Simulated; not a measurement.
# CH5BSSn: the cost of one run

Computed with the Python package of the program. Level of theory: r2SCAN0/def2-SVP.

### 1 The structure

Bond lengths: B1–C2 1.505 Å, C2–S3 1.416 Å, C2–Sn4 2.071 Å, B1–H5 1.203 Å, B1–H6 1.240 Å, Sn4–H7 1.731 Å, Sn4–H8 1.774 Å, Sn4–H9 1.815 Å. Angles: B1–C2–S3 118.9°, B1–C2–Sn4 121.9°, S3–C2–Sn4 118.9°, C2–B1–H5 124.6°, C2–B1–H6 121.3°, H5–B1–H6 114.1°, C2–Sn4–H7 112.4°, C2–Sn4–H8 108.1°, C2–Sn4–H9 110.3°, H7–Sn4–H8 109.3°, H7–Sn4–H9 109.3°, H8–Sn4–H9 107.2°.

No structure file is read: the coordinates are typed or built in the script.

### 2 Script

ch5bssn_bde.py

```python
"""X-H bond energies of CH5BSSn without relaxation."""

import logging
import sys

import dft as az
from ase import Atoms

logging.basicConfig(stream=sys.stdout, format="%(levelname)s %(message)s")
log = logging.getLogger("dft_job")
log.setLevel(logging.INFO)

BASIS_SET = "def2-SVP"
XC = "r2scan0"


def energy(molecule, charge=0, unpaired=0):
    calc = molecule.calculation().basis(gaussian=BASIS_SET).functional(XC)
    if charge:
        calc = calc.charge(charge)
    if unpaired:
        calc = calc.spin("collinear", total=unpaired)
    return calc.run().report["free_energy_ev"]

def without(molecule, index):
    rest = az.Crystal.molecule()
    for i, site in enumerate(molecule.cartesian_sites):
        if i != index:
            rest = rest.atom(site.symbol, site.position_ang)
    return rest


def main() -> None:
    atoms = Atoms(["B", "C", "S", "Sn", "H", "H", "H", "H", "H"], positions=[
        [0.1957, 1.4332, -0.941],
        [0.6699, 0.0719, -0.5086],
        [1.753, -0.5251, -1.1978],
        [-0.3428, -1.0381, 0.9164],
        [0.7031, 2.0889, -1.8132],
        [-0.8125, 1.9523, -0.4399],
        [0.7007, -2.1186, 1.7758],
        [-1.6056, -1.972, 0.0927],
        [-1.1732, 0.0612, 2.0986],
    ])
    system = az.Crystal.molecule_from_ase(atoms)

    whole = energy(system, 0)
    hydrogen = energy(az.Crystal.molecule().atom("H", (0, 0, 0)), 0, 1)
    log.info(f"E(molecule) = {whole:.5f} eV, E(H) = {hydrogen:.5f} eV")
    for index in [5, 8]:
        radical = energy(without(system, index), 0, 1)
        log.info(f"H{index}: homolysis {23.060548 * (radical + hydrogen - whole):.1f} kcal/mol")


if __name__ == "__main__":
    main()
```

### 3 The calls as engine input

The engine receives this input (first run):

```yaml
crystal:
  periodic: [false, false, false]
  atoms:
    - { symbol: B, position_ang: [0.1957, 1.4332, -0.941] }
    - { symbol: C, position_ang: [0.6699, 0.0719, -0.5086] }
    - { symbol: S, position_ang: [1.753, -0.5251, -1.1978] }
    - { symbol: Sn, position_ang: [-0.3428, -1.0381, 0.9164] }
    - { symbol: H, position_ang: [0.7031, 2.0889, -1.8132] }
    - { symbol: H, position_ang: [-0.8125, 1.9523, -0.4399] }
    - { symbol: H, position_ang: [0.7007, -2.1186, 1.7758] }
    - { symbol: H, position_ang: [-1.6056, -1.972, 0.0927] }
    - { symbol: H, position_ang: [-1.1732, 0.0612, 2.0986] }
basis:
  gaussian:
    orbitals: def2-SVP
hamiltonian:
  xc: r2scan0
```

### 4 Running it

Launch:

```bash
python ch5bssn_bde.py
```

**Question.** How long does this script take on 1 thread of Arm Neoverse V1, shared host, and how much memory does it need?

About 1.8 min, with a peak of 0.44 GiB.
